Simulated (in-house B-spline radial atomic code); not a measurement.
# Bk⁹⁺: excited configurations in jj coupling

Wanted: excitation energies of Bk⁹⁺ as differences of total energies (ΔSCF).

Method: Dirac-Hartree-Fock, average of configuration, Fermi nucleus, basis-set limit. Code: in-house B-spline radial atomic code version 1.

### 1 What is computed

* element: berkelium (Z = 97)
* charge: +9
* electrons: 88
* configuration: 1s2 2s2 2p6 3s2 3p6 3d10 4s2 4p6 4d10 4f14 5s2 5p6 5d10 5f-6 6s2 6p-2
* Hamiltonian: Dirac-Coulomb
* nucleus: Fermi, rms radius 5.815 fm

In configurations, a minus sign after the shell means j = l − 1/2 and a plus sign j = l + 1/2; the count of electrons follows.

Settings of the run:

```ini
Z = 97
electrons = 88.0
configuration = 1s2 2s2 2p6 3s2 3p6 3d10 4s2 4p6 4d10 4f14 5s2 5p6 5d10 5f-6 6s2 6p-2
hamiltonian = dirac
method = hf
spin_polarised = False
nucleus = fermi
rms_radius = 5.815319278795736
mass_number = 247
atomic_mass = 247.070305889
speed_of_light = 137.035999084
```

The reference is known from an earlier run: -32164.302057 hartree in all. Up to eight levels, counted from the top:

```
orbital  occupation  energy (eV)  <r> (bohr)
  5s1/2           2      -552.55      0.6048
  5p1/2           2      -477.07      0.6258
  5p3/2           4      -392.73      0.7001
  5d3/2           4      -281.88      0.7692
  5d5/2           6      -260.37      0.7888
  6s1/2           2      -181.51       1.243
  6p1/2           2      -157.63       1.329
  5f5/2           6      -138.88       1.003
```

### 2 1s2 2s2 2p6 3s2 3p6 3d10 4s2 4p6 4d10 4f-5 4f+8 5s2 5p6 5d10 5f-1 5f+5 6s2 6p-1 6p+1 9s1

Settings of the run:

```ini
Z = 97
electrons = 88.0
configuration = 1s2 2s2 2p6 3s2 3p6 3d10 4s2 4p6 4d10 4f-5 4f+8 5s2 5p6 5d10 5f-1 5f+5 6s2 6p-1 6p+1 9s1
hamiltonian = dirac
method = hf
spin_polarised = False
nucleus = fermi
rms_radius = 5.815319278795736
mass_number = 247
atomic_mass = 247.070305889
speed_of_light = 137.035999084
```

The program writes no log. Results of the run, from its result record (rounded, main fields):

```text
status: converged
iterations: 10
energy [hartree]: {"total": -32140.438873, "kinetic": 40511.9002512, "nuclear": -83495.8514897, "coulomb": 11346.0034405, "exact_exchange": -502.491074941}
breit [hartree]: {"gaunt": 51.05139, "retardation": -5.350509, "frequency_dependence": -1.301301}
qed [hartree]: {"self_energy": 42.83672, "uehling": -11.62584, "wichmann_kroll": 0.6553954}
recoil [hartree]: 0.03951643
total_with_corrections [hartree]: -32064.1334965
orbitals [hartree, bohr; first row names the columns]:
  - ["name", "occ", "eps", "<r>"]
  - ["1s1/2", 2.0, -4878.026, 0.012602]
  - ["2s1/2", 2.0, -942.67466, 0.052009]
  - ["2p1/2", 2.0, -909.99447, 0.041832]
  - ["2p3/2", 4.0, -726.2142, 0.052732]
  - ["3s1/2", 2.0, -250.38136, 0.13563]
  - ["3p1/2", 2.0, -235.44668, 0.1271]
  - ["3p3/2", 4.0, -192.15145, 0.14655]
  - ["3d3/2", 4.0, -168.91468, 0.12611]
  - ["3d5/2", 6.0, -160.57681, 0.13183]
  - ["4s1/2", 2.0, -72.241733, 0.29265]
  - ["4p1/2", 2.0, -65.31141, 0.29018]
  - ["4p3/2", 4.0, -53.546961, 0.32625]
  - ["4d3/2", 4.0, -42.560532, 0.32079]
  - ["4d5/2", 6.0, -40.548237, 0.33129]
  - ["4f5/2", 5.0, -26.211133, 0.3153]
  - ["4f7/2", 8.0, -25.719381, 0.32015]
  - ["5s1/2", 2.0, -21.394516, 0.59891]
  - ["5p1/2", 2.0, -18.455658, 0.61817]
  - ["5p3/2", 4.0, -15.478758, 0.69141]
  - ["5d3/2", 4.0, -10.965498, 0.7498]
  - ["5d5/2", 6.0, -10.651828, 0.77491]
  - ["5f5/2", 1.0, -5.7534702, 0.95517]
  - ["5f7/2", 5.0, -5.7330091, 0.96479]
  - ["6s1/2", 2.0, -7.2492984, 1.2135]
  - ["6p1/2", 1.0, -6.311805, 1.2951]
  - ["6p3/2", 1.0, -5.5990472, 1.4355]
  - ["9s1/2", 1.0, -1.4452767, 5.238]
sum_r [bohr^k]: {"-1": 861.0069, "1": 41.73323, "2": 58.67263}
energy_minus_base [hartree]: 23.8631841
energy_minus_base_with_corrections [hartree]: 23.8514179
```

It took 1.9 s on 1 thread, shared host.

energy_minus_base is the energy less that of the reference run.

### 3 Run with 1s2 2s2 2p6 3s2 3p6 3d10 4s2 4p6 4d10 4f14 5s2 5p6 5d10 5f+6 6s2 6p+1 9f-1

Settings of the run:

```ini
Z = 97
electrons = 88.0
configuration = 1s2 2s2 2p6 3s2 3p6 3d10 4s2 4p6 4d10 4f14 5s2 5p6 5d10 5f+6 6s2 6p+1 9f-1
hamiltonian = dirac
method = hf
spin_polarised = False
nucleus = fermi
rms_radius = 5.815319278795736
mass_number = 247
atomic_mass = 247.070305889
speed_of_light = 137.035999084
```

Results of the run:

```text
status: converged
iterations: 10
energy [hartree]: {"total": -32158.2773929, "kinetic": 40523.995491, "nuclear": -83596.349747, "coulomb": 11421.1476953, "exact_exchange": -507.070832245}
breit [hartree]: {"gaunt": 51.03829, "retardation": -5.346841, "frequency_dependence": -1.300589}
qed [hartree]: {"self_energy": 42.82449, "uehling": -11.62334, "wichmann_kroll": 0.6552487}
recoil [hartree]: 0.03950444
total_with_corrections [hartree]: -32081.9906348
orbitals [hartree, bohr; first row names the columns]:
  - ["name", "occ", "eps", "<r>"]
  - ["1s1/2", 2.0, -4876.9419, 0.012602]
  - ["2s1/2", 2.0, -941.48055, 0.052006]
  - ["2p1/2", 2.0, -908.82037, 0.04183]
  - ["2p3/2", 4.0, -725.01727, 0.052728]
  - ["3s1/2", 2.0, -249.09991, 0.13564]
  - ["3p1/2", 2.0, -234.18772, 0.12712]
  - ["3p3/2", 4.0, -190.87117, 0.14658]
  - ["3d3/2", 4.0, -167.69298, 0.12617]
  - ["3d5/2", 6.0, -159.28514, 0.13185]
  - ["4s1/2", 2.0, -71.231529, 0.29338]
  - ["4p1/2", 2.0, -64.343503, 0.29104]
  - ["4p3/2", 4.0, -52.613536, 0.32744]
  - ["4d3/2", 4.0, -41.733044, 0.32222]
  - ["4d5/2", 6.0, -39.618595, 0.33308]
  - ["4f5/2", 6.0, -25.237082, 0.31829]
  - ["4f7/2", 8.0, -24.730955, 0.32319]
  - ["5s1/2", 2.0, -20.94248, 0.60423]
  - ["5p1/2", 2.0, -18.001189, 0.62434]
  - ["5p3/2", 4.0, -15.146536, 0.69934]
  - ["5d3/2", 4.0, -10.620308, 0.75933]
  - ["5d5/2", 6.0, -10.414308, 0.78811]
  - ["5f7/2", 6.0, -5.5768075, 0.99671]
  - ["6s1/2", 2.0, -7.1176907, 1.2296]
  - ["6p3/2", 1.0, -5.5589006, 1.4556]
  - ["9f5/2", 1.0, -0.8894013, 7.8755]
sum_r [bohr^k]: {"-1": 862.0429, "1": 43.88368, "2": 97.06672}
energy_minus_base [hartree]: 6.02466421
energy_minus_base_with_corrections [hartree]: 5.99427963
```

Run time: 1.8 s. Hardware: 1 thread, shared host.

Radial density 4πr²n(r) and radial functions P(r) = rR(r):

| r (bohr) | 4πr²n | 5f7/2 | 6p3/2 | 9f5/2 |
| --- | --- | --- | --- | --- |
| 0.00198 | 67.04 | 0.0000 | 0.0062 | 0.0000 |
| 0.00327 | 106.3 | 0.0000 | 0.0149 | 0.0000 |
| 0.00540 | 143.7 | 0.0000 | 0.0341 | 0.0000 |
| 0.00892 | 154.3 | 0.0001 | 0.0728 | 0.0000 |
| 0.0147 | 136.7 | 0.0007 | 0.1362 | 0.0002 |
| 0.0244 | 154.2 | 0.0044 | 0.2012 | 0.0010 |
| 0.0402 | 190.1 | 0.0222 | 0.1660 | 0.0050 |
| 0.0665 | 154.6 | 0.0935 | -0.0826 | 0.0203 |
| 0.110 | 187.1 | 0.2893 | -0.2818 | 0.0607 |
| 0.182 | 120.2 | 0.5526 | 0.1367 | 0.1108 |
| 0.300 | 131.9 | 0.4102 | 0.3170 | 0.0690 |
| 0.496 | 49.47 | -0.4584 | -0.5147 | -0.1128 |
| 0.819 | 34.53 | -1.1055 | 0.0099 | -0.1555 |
| 1.35 | 8.329 | -0.7328 | 1.0209 | 0.1554 |
| 2.24 | 0.4154 | -0.1486 | 0.4205 | 0.0741 |
| 3.70 | 0.03369 | -0.0047 | 0.0190 | -0.1821 |
| 6.11 | 0.03478 | 0.0000 | 0.0000 | 0.1865 |
| 10.1 | 0.1563 | 0.0000 | 0.0000 | -0.3953 |
| 16.7 | 4.435e-05 | 0.0000 | 0.0000 | -0.0067 |
| 27.6 | 1.411e-09 | 0.0000 | 0.0000 | 0.0000 |

Clear maxima of the radial density (full grid of the record): 0.0089, 0.040, 0.11, 0.30, 4.8, 10 bohr.

X-ray form factor of the spherical density:

```
sinθ/λ (1/Å)  f (electrons)
           0         88.000
         0.1         85.075
         0.2         79.807
         0.3         72.785
         0.4         65.507
         0.6         53.112
         0.8         44.266
           1         37.842
         1.4         28.557
         1.8         21.807
         2.5         15.236
           4          9.731
           6          5.573
```

### 4 Run with 1s2 2s2 2p6 3s2 3p6 3d10 4s2 4p6 4d10 4f14 5s2 5p6 5d10 5f-2 5f+3 6s2 6p-2 10d-1

Settings of the run:

```ini
Z = 97
electrons = 88.0
configuration = 1s2 2s2 2p6 3s2 3p6 3d10 4s2 4p6 4d10 4f14 5s2 5p6 5d10 5f-2 5f+3 6s2 6p-2 10d-1
hamiltonian = dirac
method = hf
spin_polarised = False
nucleus = fermi
rms_radius = 5.815319278795736
mass_number = 247
atomic_mass = 247.070305889
speed_of_light = 137.035999084
```

Results of the run:

```text
status: converged
iterations: 10
energy [hartree]: {"total": -32159.7242715, "kinetic": 40530.7118308, "nuclear": -83596.3096523, "coulomb": 11412.0335896, "exact_exchange": -506.160039592}
breit [hartree]: {"gaunt": 51.06601, "retardation": -5.348655, "frequency_dependence": -1.298848}
qed [hartree]: {"self_energy": 42.82701, "uehling": -11.62469, "wichmann_kroll": 0.6553368}
recoil [hartree]: 0.03949044
total_with_corrections [hartree]: -32083.4086114
orbitals [hartree, bohr; first row names the columns]:
  - ["name", "occ", "eps", "<r>"]
  - ["1s1/2", 2.0, -4876.9706, 0.012602]
  - ["2s1/2", 2.0, -941.56103, 0.052007]
  - ["2p1/2", 2.0, -908.90379, 0.04183]
  - ["2p3/2", 4.0, -725.09586, 0.052729]
  - ["3s1/2", 2.0, -249.2129, 0.13565]
  - ["3p1/2", 2.0, -234.32335, 0.12712]
  - ["3p3/2", 4.0, -190.97317, 0.14658]
  - ["3d3/2", 4.0, -167.83001, 0.12618]
  - ["3d5/2", 6.0, -159.37634, 0.13184]
  - ["4s1/2", 2.0, -71.343949, 0.29337]
  - ["4p1/2", 2.0, -64.478482, 0.29093]
  - ["4p3/2", 4.0, -52.718007, 0.32746]
  - ["4d3/2", 4.0, -41.856413, 0.32224]
  - ["4d5/2", 6.0, -39.720825, 0.33302]
  - ["4f5/2", 6.0, -25.38265, 0.31812]
  - ["4f7/2", 8.0, -24.811996, 0.32328]
  - ["5s1/2", 2.0, -21.044633, 0.60373]
  - ["5p1/2", 2.0, -18.185201, 0.62306]
  - ["5p3/2", 4.0, -15.192308, 0.69841]
  - ["5d3/2", 4.0, -10.845049, 0.76176]
  - ["5d5/2", 6.0, -10.382558, 0.78483]
  - ["5f5/2", 2.0, -5.695155, 0.97908]
  - ["5f7/2", 3.0, -5.6082345, 0.9901]
  - ["6s1/2", 2.0, -7.2353935, 1.2233]
  - ["6p1/2", 2.0, -6.2828069, 1.3078]
  - ["10d3/2", 1.0, -0.83786064, 8.7115]
sum_r [bohr^k]: {"-1": 862.0425, "1": 44.79739, "2": 112.1643}
energy_minus_base [hartree]: 4.57778566
energy_minus_base_with_corrections [hartree]: 4.57630296
```

It took 1.9 s on 1 thread, shared host.

### 5 1s2 2s2 2p6 3s2 3p6 3d10 4s2 4p6 4d10 4f14 5s2 5p6 5d10 5f-2 5f+4 6s2 6p-2

Settings of the run:

```ini
Z = 97
electrons = 88.0
configuration = 1s2 2s2 2p6 3s2 3p6 3d10 4s2 4p6 4d10 4f14 5s2 5p6 5d10 5f-2 5f+4 6s2 6p-2
hamiltonian = dirac
method = hf
spin_polarised = False
nucleus = fermi
rms_radius = 5.815319278795736
mass_number = 247
atomic_mass = 247.070305889
speed_of_light = 137.035999084
```

Results of the run:

```text
status: converged
iterations: 10
energy [hartree]: {"total": -32163.8186281, "kinetic": 40533.8994384, "nuclear": -83664.967529, "coulomb": 11474.2986471, "exact_exchange": -507.049184636}
breit [hartree]: {"gaunt": 51.06045, "retardation": -5.348076, "frequency_dependence": -1.298788}
qed [hartree]: {"self_energy": 42.82523, "uehling": -11.62425, "wichmann_kroll": 0.6553122}
recoil [hartree]: 0.03948759
total_with_corrections [hartree]: -32087.5092636
orbitals [hartree, bohr; first row names the columns]:
  - ["name", "occ", "eps", "<r>"]
  - ["1s1/2", 2.0, -4876.2556, 0.012602]
  - ["2s1/2", 2.0, -940.8313, 0.052007]
  - ["2p1/2", 2.0, -908.17697, 0.04183]
  - ["2p3/2", 4.0, -724.36609, 0.052728]
  - ["3s1/2", 2.0, -248.46848, 0.13565]
  - ["3p1/2", 2.0, -233.57755, 0.12712]
  - ["3p3/2", 4.0, -190.23122, 0.14658]
  - ["3d3/2", 4.0, -167.0837, 0.12618]
  - ["3d5/2", 6.0, -158.6372, 0.13185]
  - ["4s1/2", 2.0, -70.608875, 0.2934]
  - ["4p1/2", 2.0, -63.742146, 0.29097]
  - ["4p3/2", 4.0, -51.987055, 0.3275]
  - ["4d3/2", 4.0, -41.123168, 0.3223]
  - ["4d5/2", 6.0, -38.991232, 0.3331]
  - ["4f5/2", 6.0, -24.646796, 0.31824]
  - ["4f7/2", 8.0, -24.087053, 0.32336]
  - ["5s1/2", 2.0, -20.337942, 0.60462]
  - ["5p1/2", 2.0, -17.474926, 0.62415]
  - ["5p3/2", 4.0, -14.513309, 0.70054]
  - ["5d3/2", 4.0, -10.160644, 0.76577]
  - ["5d5/2", 6.0, -9.7441223, 0.7899]
  - ["5f5/2", 2.0, -5.0622309, 1.0028]
  - ["5f7/2", 4.0, -4.989815, 1.0141]
  - ["6s1/2", 2.0, -6.6831306, 1.2417]
  - ["6p1/2", 2.0, -5.7492037, 1.3336]
sum_r [bohr^k]: {"-1": 862.7504, "1": 37.36885, "2": 29.42593}
energy_minus_base [hartree]: 0.483429019
energy_minus_base_with_corrections [hartree]: 0.475650829
```

It took 1.5 s on 1 thread, shared host.

### 6 1s2 2s2 2p6 3s2 3p6 3d10 4s2 4p6 4d10 4f14 5s2 5p6 5d10 5f-1 5f+5 6s2 6p-2

Settings of the run:

```ini
Z = 97
electrons = 88.0
configuration = 1s2 2s2 2p6 3s2 3p6 3d10 4s2 4p6 4d10 4f14 5s2 5p6 5d10 5f-1 5f+5 6s2 6p-2
hamiltonian = dirac
method = hf
spin_polarised = False
nucleus = fermi
rms_radius = 5.815319278795736
mass_number = 247
atomic_mass = 247.070305889
speed_of_light = 137.035999084
```

Results of the run:

```text
status: converged
iterations: 10
energy [hartree]: {"total": -32163.7619067, "kinetic": 40533.7242267, "nuclear": -83664.1847929, "coulomb": 11474.0863705, "exact_exchange": -507.387711055}
breit [hartree]: {"gaunt": 51.05862, "retardation": -5.348077, "frequency_dependence": -1.298812}
qed [hartree]: {"self_energy": 42.8255, "uehling": -11.62426, "wichmann_kroll": 0.6553128}
recoil [hartree]: 0.03948792
total_with_corrections [hartree]: -32087.454134
orbitals [hartree, bohr; first row names the columns]:
  - ["name", "occ", "eps", "<r>"]
  - ["1s1/2", 2.0, -4876.2638, 0.012602]
  - ["2s1/2", 2.0, -940.83974, 0.052007]
  - ["2p1/2", 2.0, -908.1853, 0.04183]
  - ["2p3/2", 4.0, -724.37464, 0.052729]
  - ["3s1/2", 2.0, -248.47618, 0.13565]
  - ["3p1/2", 2.0, -233.57984, 0.12712]
  - ["3p3/2", 4.0, -190.24207, 0.14658]
  - ["3d3/2", 4.0, -167.08121, 0.12618]
  - ["3d5/2", 6.0, -158.65227, 0.13185]
  - ["4s1/2", 2.0, -70.615524, 0.2934]
  - ["4p1/2", 2.0, -63.746152, 0.29097]
  - ["4p3/2", 4.0, -51.994508, 0.3275]
  - ["4d3/2", 4.0, -41.126235, 0.32229]
  - ["4d5/2", 6.0, -39.000118, 0.33311]
  - ["4f5/2", 6.0, -24.639221, 0.3183]
  - ["4f7/2", 8.0, -24.104099, 0.3233]
  - ["5s1/2", 2.0, -20.343287, 0.60459]
  - ["5p1/2", 2.0, -17.4581, 0.62376]
  - ["5p3/2", 4.0, -14.531142, 0.70066]
  - ["5d3/2", 4.0, -10.108876, 0.76494]
  - ["5d5/2", 6.0, -9.7860679, 0.7902]
  - ["5f5/2", 1.0, -5.0500451, 1.0031]
  - ["5f7/2", 5.0, -5.0038539, 1.0131]
  - ["6s1/2", 2.0, -6.6850608, 1.2415]
  - ["6p1/2", 2.0, -5.7372339, 1.3348]
sum_r [bohr^k]: {"-1": 862.7423, "1": 37.37573, "2": 29.44208}
energy_minus_base [hartree]: 0.540150401
energy_minus_base_with_corrections [hartree]: 0.530780433
```

Wall time 1.5 s (1 thread, shared host).

### 7 1s2 2s2 2p6 3s2 3p6 3d10 4s2 4p6 4d10 4f14 5s2 5p6 5d10 5f-4 5f+2 6s2 6p-1 6p+1

Settings of the run:

```ini
Z = 97
electrons = 88.0
configuration = 1s2 2s2 2p6 3s2 3p6 3d10 4s2 4p6 4d10 4f14 5s2 5p6 5d10 5f-4 5f+2 6s2 6p-1 6p+1
hamiltonian = dirac
method = hf
spin_polarised = False
nucleus = fermi
rms_radius = 5.815319278795736
mass_number = 247
atomic_mass = 247.070305889
speed_of_light = 137.035999084
```

Results of the run:

```text
status: converged
iterations: 10
energy [hartree]: {"total": -32163.364272, "kinetic": 40531.618904, "nuclear": -83659.3360032, "coulomb": 11471.0005474, "exact_exchange": -506.647720226}
breit [hartree]: {"gaunt": 51.05812, "retardation": -5.348037, "frequency_dependence": -1.300033}
qed [hartree]: {"self_energy": 42.82418, "uehling": -11.62362, "wichmann_kroll": 0.6552717}
recoil [hartree]: 0.03949684
total_with_corrections [hartree]: -32087.0588912
orbitals [hartree, bohr; first row names the columns]:
  - ["name", "occ", "eps", "<r>"]
  - ["1s1/2", 2.0, -4876.3024, 0.012602]
  - ["2s1/2", 2.0, -940.86422, 0.052007]
  - ["2p1/2", 2.0, -908.20562, 0.04183]
  - ["2p3/2", 4.0, -724.40033, 0.052728]
  - ["3s1/2", 2.0, -248.4999, 0.13564]
  - ["3p1/2", 2.0, -233.61395, 0.12713]
  - ["3p3/2", 4.0, -190.25819, 0.14658]
  - ["3d3/2", 4.0, -167.13423, 0.12619]
  - ["3d5/2", 6.0, -158.65405, 0.13184]
  - ["4s1/2", 2.0, -70.642796, 0.2934]
  - ["4p1/2", 2.0, -63.772421, 0.291]
  - ["4p3/2", 4.0, -52.021882, 0.32747]
  - ["4d3/2", 4.0, -41.161085, 0.32231]
  - ["4d5/2", 6.0, -39.02089, 0.33308]
  - ["4f5/2", 6.0, -24.70727, 0.31811]
  - ["4f7/2", 8.0, -24.099706, 0.32346]
  - ["5s1/2", 2.0, -20.375349, 0.60457]
  - ["5p1/2", 2.0, -17.538434, 0.62595]
  - ["5p3/2", 4.0, -14.530729, 0.69976]
  - ["5d3/2", 4.0, -10.300093, 0.76568]
  - ["5d5/2", 6.0, -9.707599, 0.78921]
  - ["5f5/2", 4.0, -5.1147837, 0.99753]
  - ["5f7/2", 2.0, -5.0059043, 1.0146]
  - ["6s1/2", 2.0, -6.6968778, 1.2426]
  - ["6p1/2", 1.0, -5.8348327, 1.3275]
  - ["6p3/2", 1.0, -5.1189776, 1.4831]
sum_r [bohr^k]: {"-1": 862.6923, "1": 37.46735, "2": 29.76642}
energy_minus_base [hartree]: 0.937785102
energy_minus_base_with_corrections [hartree]: 0.926023197
```

It took 1.7 s on 1 thread, shared host.

### 8 All configurations in order

| net move | configuration | energy above the reference (eV) | with Breit, QED, recoil (eV) | largest <r> (bohr) |
| --- | --- | --- | --- | --- |
| 4×5f5/2 → 4×5f7/2 | 1s2 2s2 2p6 3s2 3p6 3d10 4s2 4p6 4d10 4f14 5s2 5p6 5d10 5f-2 5f+4 6s2 6p-2 | 13.155 | 12.943 | 1.33 |
| 5×5f5/2 → 5×5f7/2 | 1s2 2s2 2p6 3s2 3p6 3d10 4s2 4p6 4d10 4f14 5s2 5p6 5d10 5f-1 5f+5 6s2 6p-2 | 14.698 | 14.443 | 1.33 |
| 2×5f5/2, 6p1/2 → 2×5f7/2, 6p3/2 | 1s2 2s2 2p6 3s2 3p6 3d10 4s2 4p6 4d10 4f14 5s2 5p6 5d10 5f-4 5f+2 6s2 6p-1 6p+1 | 25.518 | 25.198 | 1.48 |
| 4×5f5/2 → 10d3/2, 3×5f7/2 | 1s2 2s2 2p6 3s2 3p6 3d10 4s2 4p6 4d10 4f14 5s2 5p6 5d10 5f-2 5f+3 6s2 6p-2 10d-1 | 124.57 | 124.53 | 8.71 |
| 6×5f5/2, 2×6p1/2 → 6×5f7/2, 6p3/2, 9f5/2 | 1s2 2s2 2p6 3s2 3p6 3d10 4s2 4p6 4d10 4f14 5s2 5p6 5d10 5f+6 6s2 6p+1 9f-1 | 163.94 | 163.11 | 7.88 |
| 4f5/2, 5×5f5/2, 6p1/2 → 5×5f7/2, 6p3/2, 9s | 1s2 2s2 2p6 3s2 3p6 3d10 4s2 4p6 4d10 4f-5 4f+8 5s2 5p6 5d10 5f-1 5f+5 6s2 6p-1 6p+1 9s1 | 649.35 | 649.03 | 5.24 |

The energies run from 13.155 eV (4×5f5/2 → 4×5f7/2) to 649.35 eV (4f5/2, 5×5f5/2, 6p1/2 → 5×5f7/2, 6p3/2, 9s). 2 of them lie more than 2 % above the ionisation threshold that Koopmans' theorem gives (138.88 eV), where such states can decay by emitting an electron. Two partly filled shells share a symmetry and can mix in the average, which may lower the energy, for: 4f5/2, 5×5f5/2, 6p1/2 → 5×5f7/2, 6p3/2, 9s. These are averages over configurations, without correlation, not spectroscopic levels.
